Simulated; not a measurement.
# C2H4AlNO: vertical energies of changing the electron count from a Python script

What does it cost to change the electron count of C2H4AlNO? A script is to give vertical energies of changing the electron count; the system is C2H4AlNO. SMILES: N=C=C[O][AlH2].

Program: the Python package of the program. Level of theory: r2SCAN/def2-SVPD. These are calculated values, not measurements.

**1. Starting point**

Bond lengths: N1–C2 1.208 Å, C2–C3 1.288 Å, C3–O4 1.357 Å, O4–Al5 1.934 Å, N1–H6 1.100 Å, C3–H7 1.130 Å, Al5–H8 1.595 Å, Al5–H9 1.619 Å. Angles: N1–C2–C3 179.3°, C2–N1–H6 121.7°, C2–C3–O4 126.4°, C2–C3–H7 118.4°, O4–C3–H7 114.9°, C3–O4–Al5 123.2°, O4–Al5–H8 119.0°, O4–Al5–H9 120.5°, H8–Al5–H9 120.2°.

No structure file is read: the coordinates are typed or built in the script.

**2. Script**

File run_ip.py:

```python
"""Vertical ionisation energy of C2H4AlNO."""

import dft

BASIS_SET = "def2-SVPD"
FUNCTIONAL = "r2scan"


def energy(molecule, charge=0, unpaired=0):
    calc = molecule.calculation().basis(gaussian=BASIS_SET).functional(FUNCTIONAL)
    if charge:
        calc = calc.charge(charge)
    if unpaired:
        calc = calc.spin("collinear", total=unpaired)
    return calc.run(threads=1, backend="cpu").report["free_energy_ev"]


def main() -> None:
    geometry_ang = [
        ("N", (0.2366, 1.8197, -1.3011)),
        ("C", (0.7299, 0.7844, -0.9217)),
        ("C", (1.2627, -0.3207, -0.5309)),
        ("O", (0.7491, -1.184, 0.381)),
        ("Al", (-1.0118, -0.9833, 1.1553)),
        ("H", (-0.7586, 2.1436, -0.9626)),
        ("H", (2.3035, -0.5727, -0.8905)),
        ("H", (-1.8574, 0.3278, 0.8249)),
        ("H", (-1.5655, -2.061, 2.2286)),
    ]
    geometry = dft.Crystal.molecule()
    for symbol, xyz in geometry_ang:
        geometry = geometry.atom(symbol, xyz)

    # delta-SCF style differences, no relaxation
    parent = energy(geometry, 0, 0)
    cation = energy(geometry, 1, 1)
    print(f"E(N)   = {parent:.5f} eV")
    print(f"E(N-1) = {cation:.5f} eV  (1 unpaired)")
    print(f"vertical ionisation energy {cation - parent:.3f} eV")


if __name__ == "__main__":
    main()
```

**3. What the engine is handed**

The package turns the script's settings into the engine's input (first run):

```yaml
crystal:
  periodic: [false, false, false]
  atoms:
    - { symbol: "N", position_ang: [0.2366, 1.8197, -1.3011] }
    - { symbol: C, position_ang: [0.7299, 0.7844, -0.9217] }
    - { symbol: C, position_ang: [1.2627, -0.3207, -0.5309] }
    - { symbol: O, position_ang: [0.7491, -1.184, 0.381] }
    - { symbol: Al, position_ang: [-1.0118, -0.9833, 1.1553] }
    - { symbol: H, position_ang: [-0.7586, 2.1436, -0.9626] }
    - { symbol: H, position_ang: [2.3035, -0.5727, -0.8905] }
    - { symbol: H, position_ang: [-1.8574, 0.3278, 0.8249] }
    - { symbol: H, position_ang: [-1.5655, -2.061, 2.2286] }
basis:
  gaussian:
    orbitals: def2-SVPD
hamiltonian:
  xc: r2scan
```

**4. Running it**

Run with:

```
$ python run_ip.py
```

Standard output:

```text
E(N)   = -12260.15472 eV
E(N-1) = -12253.14201 eV  (1 unpaired)
vertical ionisation energy 7.013 eV
```

Run time: 27 s. Hardware: 1 thread of Arm Neoverse V2, shared host; peak memory 0.31 GiB.

**5. Inputs of later runs**

The engine's inputs for the other runs:

Run 2, against run 1:

```diff
@@ -17,0 +18,4 @@
+magnetization:
+  spin_polarized: true
+  initial_magnetization: 1.0
+total_charge: 1.0
```

**6. What each run gave**

From the records of these 2 runs:

```csv
run,system,unpaired or total moment,energy (eV),<S²>,SCF cycles,CPU time (s)
1,C2H4AlNO,not set,-12260.1547,0.00,22,8.7
2,"C2H4AlNO, charge +1",1,-12253.1420,0.76,24,18
```

Totals carry meaning only in balanced differences at one level of theory.

**7. Results**

```
                  quantity     value
vertical ionisation energy  7.013 eV
             runs compared         2
```

What this shows: The ionisation energy is a difference of two total energies at the neutral geometry. At this unrelaxed geometry removing an electron costs 7.01 eV. The geometry is a force-field or estimated start, not a minimum of this method, and the basis set is short of its limit. All parts are taken at fixed geometry, without zero-point energy. At an unrelaxed start these energies can be a whole eV from those at the minimum, and a small affinity can change sign.
